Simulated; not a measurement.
# RbP3: the cost of one run

Method: DFT PBE, scalar-relativistic, plane waves, PAW.

2 further runs of the same task are left out: 2 that didn't finish.

**1. The system as given**

The structure is hexagonal, space group P6/mmm (No. 191). The conventional cell has a = 4.736 Å, b = 4.736 Å, c = 4.998 Å, α = 90.00°, β = 90.00°, γ = 120.00°. Around Rb (site symmetry 6/mmm) lie 8 P at 2.50 to 2.73 Å. Around P (site symmetry 6/mmm) lie 2 Rb at 2.50 Å. P (site symmetry -6m2) is surrounded by 3 Rb at 2.73 Å and 3 P at 2.73 Å.

Structure file:

```cif
data_structure
_symmetry_space_group_name_H-M 'P6/mmm'
_symmetry_Int_Tables_number 191
_cell_length_a 4.7355
_cell_length_b 4.7355
_cell_length_c 4.9979
_cell_angle_alpha 90.000
_cell_angle_beta 90.000
_cell_angle_gamma 120.000
_cell_volume 97.06
loop_
_atom_site_label
_atom_site_type_symbol
_atom_site_symmetry_multiplicity
_atom_site_Wyckoff_symbol
_atom_site_fract_x
_atom_site_fract_y
_atom_site_fract_z
_atom_site_occupancy
Rb1 Rb 1 a 0.00000 0.00000 0.00000 1
P1 P 1 b 0.00000 0.00000 0.50000 1
P2 P 2 c 0.33333 0.66667 0.00000 1
```

This is candidate A: anti-Li3N type (P6/mmm, No. 191).

(A quick probe on a coarse mesh, which set the mesh and smearing, is not shown.)

**3. Coarse relaxation (candidate A)**

input.yaml

```yaml
crystal:
  lattice:
    - [4.7355285005, 0.0, 0.0]
    - [-2.3677642502, 4.1010879818, 0.0]
    - [0.0, 0.0, 4.9978589214]
  atoms:
    - { symbol: Rb, position: [0.0, 0.0, 0.0] }
    - { symbol: P, position: [0.0, 0.0, 0.5] }
    - { symbol: P, position: [0.3333333333, 0.6666666667, 0.0] }
    - { symbol: P, position: [0.6666666667, 0.3333333333, 0.0] }
basis:
  ecutwfc: 420
kpoints:
  mp_grid: { grid: [6, 6, 4] }
hamiltonian:
  xc: pbe
scf:
  occupations: { method: gaussian, width: 0.1 }
  lower_state_search: "off"
output:
  forces: true
  stress: true
  eigenvalues: true
relax:
  adjacent_minimum: "off"
  f_tol: 0.04
  max_steps: 70
  cell: { stress_tol: 0.4 }
```

On the command line:

```sh
> dft run input.yaml --threads 1 --pin off --max-ram 2560MiB --backend cpu --events-out ev --progress --plain --runs-dir out
```

**Question.** How long does this run take on 1 thread of Arm Neoverse V1, shared host, and how much memory does it need?

About 24 s, with a peak of 0.37 GiB.
